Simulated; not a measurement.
Input of a run:

The input input.yaml:

```yaml
crystal:
  lattice:
    - [4.31036, 0.0, 0.0]
    - [0.0, 4.31036, 0.0]
    - [0.0, 0.0, 4.31036]
  atoms:
    - { symbol: Tl, position: [0.5, 0.5, 0.5] }
    - { symbol: Bi, position: [0.0, 0.0, 0.0] }
    - { symbol: O, position: [0.5, 0.0, 0.0] }
    - { symbol: O, position: [0.0, 0.5, 0.0] }
    - { symbol: O, position: [0.0, 0.0, 0.5] }
hamiltonian:
  xc: pbesol
  pseudopotentials: { kind: paw }
kpoints:
  mp_grid: { grid: [5, 5, 5] }
scf:
  occupations: { method: fermi_dirac, width: 0.05 }
output:
  forces: true
  stress: true
  eigenvalues: true
  write_density: true
  write_potential: true
  elf: true
  volumetric_format: npy
relax:
  f_tol: 0.01
  max_steps: 40
  cell: { stress_tol: 0.05 }
```

Potentials or basis: built-in PAW.

Command:

```sh
$ dft run input.yaml --threads 2 --pin off --max-ram 5632MiB --backend cpu --events-out ev --progress --plain --runs-dir out
```

Q: What does it give for the band gap on the k mesh?

A: None (metal or under the smearing width).

Q: What does it give for the relaxed cell?

A: a = 4.241 Å, b = 4.241 Å, c = 4.241 Å, α = 90.00°, β = 90.00°, γ = 90.00°.

Q: What does it give for the relaxed volume?

A: 15.26 Å³/atom.

Q: Estimate the space group after relaxing (to 0.05 Å).

A: Pm-3m (No. 221).

The path:
```
step  energy change (eV)  largest force (eV/Å)  volume (Å³)
   1              0.0000                0.0000        80.08
   2             -0.0706                0.0000        75.59
   3             -0.0708                0.0000        76.52
   4             -0.0711                0.0000        76.45
   5             -0.0615                0.0000        76.45
   6             -0.0621                0.0000        76.30
   7             -0.0613                0.0000        76.30
```

Caveat: the plane-wave basis is chosen anew once the cell has moved, so the energies of steps on either side of that aren't comparable; the pressure holds a Pulay correction of +0.6 GPa for the finite cutoff; spin-orbit coupling is left out, which moves the levels of the heavy elements; the PAW data sets come from PBE, with cores solved anew for the run's functional, which leaves a small shift of forces and pressure.

Run time: the PBEsol cell relaxation behind this (5 atoms in its input) took 6.4 s of wall time on 2 threads of Arm Neoverse V2, with a peak memory of 0.35 GiB. The host was shared, and the program was a development build.
